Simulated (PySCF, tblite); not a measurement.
**C4H13GeN: geometry, infrared bands and NMR shifts**

Wanted: the infrared bands and NMR shifts of C4H13GeN (`[CH3][GeH2][NH]C(C)C`), by calculation.

The runs use tblite 0.8.0 and PySCF 2.14.0, with density-fitted response routines of our own; the level of theory stands in each step. All values are computed, except where a source is named. Atoms are numbered from 0 throughout.

## (1) Starting geometry

19 atoms, charge 0, multiplicity 1; geometry from: force field or distance geometry start.

Bonds of the start (Å): C0–Ge1 1.97, Ge1–N2 1.82, N2–C3 1.44, C3–C4 1.53, C3–C5 1.51, C0–H6 1.10, C0–H7 1.12, C0–H8 1.11, Ge1–H9 1.57, Ge1–H10 1.55, N2–H11 1.02, C3–H12 1.10, C4–H13 1.12, C4–H14 1.10, C4–H15 1.13, C5–H16 1.11, C5–H17 1.11, C5–H18 1.11.

## (2) Relaxing the molecule with GFN2-xTB

The job: settings as JSON, then the geometry in Å.

```
{"job": {"kind": "relax", "xc": "GFN2-xTB", "basis": "xTB"}, "charge": 0, "multiplicity": 1}
C      2.933700    -0.038000    -0.286100
Ge     1.223800    -0.761200     0.369700
N     -0.096000    -0.699600    -0.879800
C     -1.305400    -0.011200    -0.496800
C     -2.002100    -0.621300     0.722900
C     -1.098600     1.451800    -0.207300
H      3.497100     0.263600     0.614900
H      2.753600     0.853800    -0.943100
H      3.526800    -0.817600    -0.814300
H      0.837300     0.064200     1.649400
H      1.492200    -2.234700     0.783300
H      0.194400    -0.572800    -1.851200
H     -2.028900    -0.067300    -1.321900
H     -2.203100    -1.701600     0.521900
H     -1.478500    -0.440400     1.668500
H     -3.029500    -0.145500     0.716000
H     -1.250900     2.095800    -1.095300
H     -0.118800     1.656700     0.283600
H     -1.856800     1.734600     0.558200
```

Started as:

```bash
$ OMP_NUM_THREADS=1 python probes_run.py task.json out
```

This one command runs all jobs of the session in turn.

The program printed:

```text
step      E/eV     max force
  0    -544.68058    1.827
  1    -544.84118    0.821
  2    -544.92283    0.605
  3    -544.96696    0.531
  4    -545.00539    0.324
  5    -545.02338    0.305
  6    -545.04210    0.355
  7    -545.05564    0.267
  8    -545.06604    0.280
  9    -545.07267    0.205
 10    -545.07805    0.181
 11    -545.08336    0.164
 12    -545.08791    0.168
 13    -545.09121    0.138
 14    -545.09412    0.130
 15    -545.09756    0.166
 16    -545.10190    0.192
 17    -545.10636    0.217
 18    -545.10979    0.138
 19    -545.11260    0.125
 20    -545.11612    0.204
 21    -545.12065    0.237
 22    -545.12500    0.249
 23    -545.12838    0.156
 24    -545.13145    0.143
 25    -545.13494    0.170
 26    -545.13950    0.256
 27    -545.14435    0.242
 28    -545.14901    0.174
 29    -545.15438    0.178
 30    -545.16168    0.248
 31    -545.17004    0.320
 32    -545.17656    0.256
 33    -545.16746    0.600
 34    -545.18244    0.149
 35    -545.18432    0.136
 36    -545.19212    0.135
 37    -545.19361    0.108
 38    -545.19582    0.071
 39    -545.19686    0.082
 40    -545.19900    0.098
 41    -545.20068    0.082
 42    -545.20213    0.078
 43    -545.20320    0.076
 44    -545.20453    0.107
 45    -545.20624    0.157
 46    -545.20837    0.134
 47    -545.20996    0.101
 48    -545.21109    0.073
 49    -545.21247    0.098
 50    -545.21430    0.151
 51    -545.21612    0.113
 52    -545.21763    0.118
 53    -545.21884    0.091
 54    -545.22013    0.111
 55    -545.22160    0.128
 56    -545.22309    0.092
 57    -545.22464    0.095
 58    -545.22621    0.103
 59    -545.22777    0.099
 60    -545.22929    0.099
 61    -545.23074    0.077
 62    -545.23200    0.080
 63    -545.23287    0.068
 64    -545.23352    0.054
 65    -545.23416    0.051
 66    -545.23514    0.070
 67    -545.23625    0.085
 68    -545.23797    0.101
 69    -545.24024    0.089
 70    -545.24346    0.141
 71    -545.24798    0.196
 72    -545.25306    0.215
 73    -545.23138    0.691
 74    -545.25899    0.142
 75    -545.26095    0.109
 76    -545.26413    0.123
 77    -545.26517    0.104
 78    -545.26795    0.090
 79    -545.26904    0.085
 80    -545.27016    0.084
 81    -545.27110    0.086
 82    -545.27246    0.093
 83    -545.27407    0.114
 84    -545.27564    0.097
 85    -545.27668    0.077
 86    -545.27728    0.063
 87    -545.27775    0.062
 88    -545.27818    0.067
 89    -545.27852    0.039
 90    -545.27871    0.029
 91    -545.27887    0.032
 92    -545.27911    0.047
 93    -545.27940    0.049
 94    -545.27968    0.031
 95    -545.27989    0.030
 96    -545.28008    0.035
 97    -545.28033    0.052
 98    -545.28069    0.056
 99    -545.28109    0.046
100    -545.28148    0.042
101    -545.28184    0.044
102    -545.28224    0.051
103    -545.28276    0.054
104    -545.28340    0.062
105    -545.28407    0.079
106    -545.28464    0.057
107    -545.28513    0.049
108    -545.28557    0.053
109    -545.28604    0.052
110    -545.28637    0.045
111    -545.28658    0.029
112    -545.28672    0.024
113    -545.28686    0.028
114    -545.28704    0.039
115    -545.28725    0.038
116    -545.28745    0.035
117    -545.28763    0.035
118    -545.28783    0.030
119    -545.28807    0.044
120    -545.28835    0.038
121    -545.28854    0.033
122    -545.28864    0.027
123    -545.28871    0.014
124    -545.28875    0.014
125    -545.28879    0.012
126    -545.28883    0.015
127    -545.28887    0.014
128    -545.28890    0.012
129    -545.28893    0.012
130    -545.28895    0.013
131    -545.28898    0.017
132    -545.28902    0.016
133    -545.28907    0.014
134    -545.28913    0.019
135    -545.28919    0.020
136    -545.28924    0.017
137    -545.28929    0.014
138    -545.28934    0.017
139    -545.28939    0.016
140    -545.28943    0.014
141    -545.28946    0.015
142    -545.28949    0.013
143    -545.28952    0.018
144    -545.28956    0.023
145    -545.28960    0.018
146    -545.28964    0.015
147    -545.28968    0.015
148    -545.28972    0.012
149    -545.28975    0.018
150    -545.28979    0.015
151    -545.28984    0.022
152    -545.28990    0.023
153    -545.28998    0.021
154    -545.29004    0.020
155    -545.29009    0.016
156    -545.29013    0.015
157    -545.29018    0.012
158    -545.29021    0.012
159    -545.29024    0.014
160    -545.29027    0.015
161    -545.29030    0.014
162    -545.29034    0.013
163    -545.29038    0.013
164    -545.29040    0.013
165    -545.29042    0.016
166    -545.29044    0.011
167    -545.29045    0.005
```

Step by step: (not every step is listed)

```tsv
step	energy from step 0 (eV)	largest force (eV/Å)
0	0.0000	1.8265
1	-0.1606	0.8212
2	-0.2423	0.6054
3	-0.2864	0.5308
4	-0.3248	0.3240
5	-0.3428	0.3052
6	-0.3615	0.3547
7	-0.3751	0.2669
8	-0.3855	0.2798
23	-0.4478	0.1557
38	-0.5152	0.0705
53	-0.5383	0.0911
68	-0.5574	0.1005
83	-0.5935	0.1140
98	-0.6001	0.0560
113	-0.6063	0.0275
128	-0.6083	0.0118
143	-0.6089	0.0181
158	-0.6096	0.0118
162	-0.6098	0.0133
163	-0.6098	0.0130
164	-0.6098	0.0132
165	-0.6098	0.0155
166	-0.6099	0.0112
167	-0.6099	0.0055
```

Close pairs (by a distance rule), those that changed most:

```tsv
bond	before (Å)	after (Å)	change (Å)
Ge1–H9	1.571	1.522	-0.049
Ge1–H10	1.554	1.506	-0.048
C4–H15	1.132	1.087	-0.045
C0–H7	1.122	1.087	-0.035
C4–H13	1.117	1.087	-0.030
C5–H18	1.114	1.087	-0.027
C0–H8	1.113	1.087	-0.026
C5–H17	1.115	1.089	-0.026
```

The next job starts from the end point, and lists it.

## (3) Vibrational analysis with GFN2-xTB

The job: settings as JSON, then the geometry in Å.

```
{"job": {"kind": "ir", "xc": "GFN2-xTB", "basis": "xTB"}, "charge": 0, "multiplicity": 1}
C      3.062938    -0.471150    -0.384605
Ge     1.342459    -0.430914     0.561561
N      0.073918    -0.215880    -0.724278
C     -1.330076     0.086389    -0.503478
C     -1.879553    -0.810926     0.594778
C     -1.561495     1.559627    -0.158110
H      3.872427    -0.731772     0.290712
H      3.293393     0.495560    -0.825372
H      3.035683    -1.209372    -1.181597
H      1.344116     0.636060     1.647203
H      1.053085    -1.735794     1.255262
H      0.413551     0.303307    -1.523620
H     -1.863271    -0.138495    -1.439917
H     -1.678866    -1.851719     0.354276
H     -1.392768    -0.571435     1.539561
H     -2.951642    -0.668999     0.703384
H     -1.183154     2.200546    -0.952376
H     -1.038551     1.804421     0.765183
H     -2.621999     1.759796    -0.026030
```

The program printed:

```text
mode    cm-1     km/mol
  1      51.2      0.43
  2      90.1      0.39
  3     115.0      0.15
  4     123.6      0.17
  5     180.7      3.77
  6     218.2      0.66
  7     256.0      0.07
  8     362.1     10.01
  9     375.6     12.87
 10     437.6     47.98
 11     475.2     85.05
 12     514.8     10.85
 13     591.4     21.56
 14     603.0    111.36
 15     611.3     63.08
 16     712.2    133.82
 17     803.1    196.45
 18     810.1     94.81
 19     858.2    176.44
 20     882.6      5.18
 21     939.4      1.71
 22     970.4      3.44
 23    1008.0     19.44
 24    1112.1     10.45
 25    1143.6     15.05
 26    1193.6     71.50
 27    1278.0     70.60
 28    1319.7     26.74
 29    1333.1      4.42
 30    1353.4      7.01
 31    1393.0      8.95
 32    1406.2      5.46
 33    1464.4      0.15
 34    1469.2      0.05
 35    1479.6      1.49
 36    1484.0      1.03
 37    1493.4      3.33
 38    1498.8      3.11
 39    1826.5    439.41
 40    1958.9    441.90
 41    2859.2     87.82
 42    3003.3     25.15
 43    3012.7     30.42
 44    3016.1     67.66
 45    3019.8     26.01
 46    3022.1     38.16
 47    3030.2     19.48
 48    3032.0     12.06
 49    3038.0     29.98
 50    3039.5     66.64
 51    3389.4     11.66
```

Which atoms move in the most intense modes:

```tsv
cm⁻¹	km/mol	atoms
603	111.4	H9 61 %, H10 11 %
712	133.8	H10 35 %, N2 20 %, H9 14 %
803	196.4	H6 36 %, C0 15 %, H8 15 %, H10 12 %
810	94.8	H7 34 %, H8 28 %, C0 17 %
858	176.4	H10 50 %, H9 45 %
1826	439.4	H9 97 %
1959	441.9	H10 97 %
2859	87.8	H12 93 %
```

## (4) NMR shieldings: PBE0/pcSseg-1

Settings changed since step 3:

```diff
@@ -1,2 +1,2 @@
-{"job": {"kind": "ir", "xc": "GFN2-xTB", "basis": "xTB"}, "charge": 0, "multiplicity": 1}
+{"job": {"kind": "nmr", "xc": "PBE0", "basis": "pcSseg-1"}, "charge": 0, "multiplicity": 1}
 C      3.062938    -0.471150    -0.384605
```

With the program's defaults for keys left out, this is: GIAO PBE0/pcSseg-1 NMR shielding, non-relativistic, gas phase.

The program printed:

```text
coarse grid: 65392 points
cycle   1  E = -2291.1360142131  dE = -3.258e-01  |g| = 9.784e-01  |ddm| = 3.737e+00
cycle   2  E = -2291.0790971185  dE =  5.692e-02  |g| = 1.070e+00  |ddm| = 1.225e+00
cycle   3  E = -2291.2354567126  dE = -1.564e-01  |g| = 1.397e-01  |ddm| = 8.174e-01
cycle   4  E = -2291.2388758113  dE = -3.419e-03  |g| = 6.229e-02  |ddm| = 1.632e-01
cycle   5  E = -2291.2396458729  dE = -7.701e-04  |g| = 6.477e-03  |ddm| = 5.577e-02
cycle   6  E = -2291.2396555636  dE = -9.691e-06  |g| = 2.169e-03  |ddm| = 8.381e-03
final grid: 138704 points
cycle   7  E = -2291.2396187731  dE =  2.578e-07  |g| = 2.498e-03  |ddm| = 4.436e-03
cycle   8  E = -2291.2396181563  dE =  6.168e-07  |g| = 2.992e-03  |ddm| = 4.127e-03
cycle   9  E = -2291.2396202919  dE = -2.136e-06  |g| = 1.566e-04  |ddm| = 2.218e-03
cycle  10  E = -2291.2396202951  dE = -3.221e-09  |g| = 1.831e-05  |ddm| = 9.730e-05
cycle  11  E = -2291.2396202952  dE = -8.822e-11  |g| = 6.030e-06  |ddm| = 2.387e-05
converged SCF energy = -2291.2396202952

GIAO shielding tensors (ppm)
atom      isotropic    diamagn.    paramagn.     s11        s22        s33       span
  0 C      193.040     250.742     -57.702    185.934    194.841    198.346     12.412
  1 Ge    1435.251    2757.961   -1322.710   1376.985   1389.943   1538.824    161.839
  2 N      222.306     327.339    -105.033    176.393    201.086    289.439    113.046
  3 C      136.628     241.484    -104.855    118.068    131.428    160.389     42.321
  4 C      160.887     249.771     -88.884    146.853    153.137    182.671     35.818
  5 C      158.008     249.342     -91.334    135.718    152.665    185.643     49.925
  6 H       31.498      28.126       3.372     26.173     27.723     40.597     14.424
  7 H       31.449      30.549       0.900     26.138     28.992     39.218     13.080
  8 H       31.337      30.113       1.224     25.978     28.858     39.177     13.199
  9 H       26.582      30.731      -4.148     19.350     22.750     37.647     18.297
 10 H       27.128      31.018      -3.890     19.886     23.349     38.148     18.261
 11 H       32.017      36.967      -4.950     21.509     32.705     41.837     20.328
 12 H       28.327      31.041      -2.714     23.903     26.692     34.384     10.481
 13 H       30.170      31.059      -0.888     25.945     28.229     36.337     10.392
 14 H       30.685      32.044      -1.358     26.957     31.172     33.928      6.971
 15 H       30.560      29.934       0.625     26.232     27.994     37.452     11.219
 16 H       30.741      31.211      -0.470     26.895     28.579     36.749      9.853
 17 H       30.396      31.630      -1.235     26.886     30.522     33.780      6.894
 18 H       30.735      30.084       0.652     26.038     28.307     37.862     11.823
```

Wall time 58 s (1 thread of Arm Neoverse N1, shared host); peak memory 0.79 GiB.

The references, computed at this level on geometries of the same kind, shield at (ppm): 1H TMS 31.72, 13C TMS 186.9, 15N NH3 267.7, 73Ge GeMe4 1331. Their shielding less the atom's gives the shift. The references are single molecules in the gas phase, so shifts against H2O, NH3, PH3, H3PO4 or CFCl3 are not on the usual liquid scales and can be off by tens of ppm. Atoms listed in one row are averaged.

```tsv
atoms	environment	σ (ppm)	δ (ppm)
C3	sp3 CH bonded to N	136.6	50.3
C4, C5	methyl carbon	159.4	27.5
C0	methyl carbon bonded to Ge	193.0	-6.1
H9, H10	hydrogen on a germanium bonded to C, N	26.86	4.86
H12	hydrogen on an sp3 CH bonded to N	28.33	3.39
H13, H14, H15, H16, H17, H18	hydrogen on a methyl carbon	30.55	1.17
H6, H7, H8	hydrogen on a methyl carbon bonded to Ge	31.43	0.29
H11	hydrogen on a nitrogen bonded to C, Ge	32.02	-0.30
Ge1	germanium bonded to C, N, 2 H	1435	-104
N2	nitrogen bonded to C, Ge, H	222.3	45.4
```

The run also stored atomic charges by several schemes (e):

```tsv
atoms	Mulliken	IAO	Hirshfeld	ESP fit
C0	-0.55	-0.68	-0.20	-0.70
Ge1	0.55	0.75	0.37	0.78
N2	-0.71	-0.65	-0.25	-0.97
C3	-0.12	0.02	0.02	0.66
C4, C5	-0.23	-0.43	-0.13	-0.62
```

Mayer bond orders: C0–Ge1 1.02, Ge1–N2 0.89, N2–C3 0.96, C3–C4 1.04, C3–C5 1.02.

## (5) Results

```
                                                               quantity                              value
                              strongest single infrared mode (GFN2-xTB)              1959 cm⁻¹, 442 km/mol
                                           zero-point energy (GFN2-xTB)                      99.6 kcal/mol
13C shifts against TMS (PBE0/pcSseg-1, means over atoms taken as alike)               50.3, 27.5, -6.1 ppm
 1H shifts against TMS (PBE0/pcSseg-1, means over atoms taken as alike)  4.86, 3.39, 1.17, 0.29, -0.30 ppm
                              73Ge shifts against GeMe4 (PBE0/pcSseg-1)                           -104 ppm
                                 15N shifts against NH3 (PBE0/pcSseg-1)                           45.4 ppm
```

What this shows: The optimisation took 167 steps and gained 0.610 eV; among the close pairs (by a distance rule), Ge1–H9 changed most, from 1.571 to 1.522 Å. All 51 modes are real, so the xTB geometry is a minimum. The strongest single mode, at 1959 cm⁻¹, moves mainly H10. GFN2-xTB is a fitted tight-binding method: band positions and strengths are rough. Its intensities can rank the bands wrongly. C3 (sp3 CH bonded to N) lies farthest downfield among carbon, at 50.3 ppm; pulled downfield by the heteroatom. At PBE0/pcSseg-1: Shielding is most anisotropic at Ge1 (span 162 ppm, paramagnetic term -1323 ppm). Spin-orbit coupling is left out, which matters for shieldings and couplings at and beside the heavy atoms.
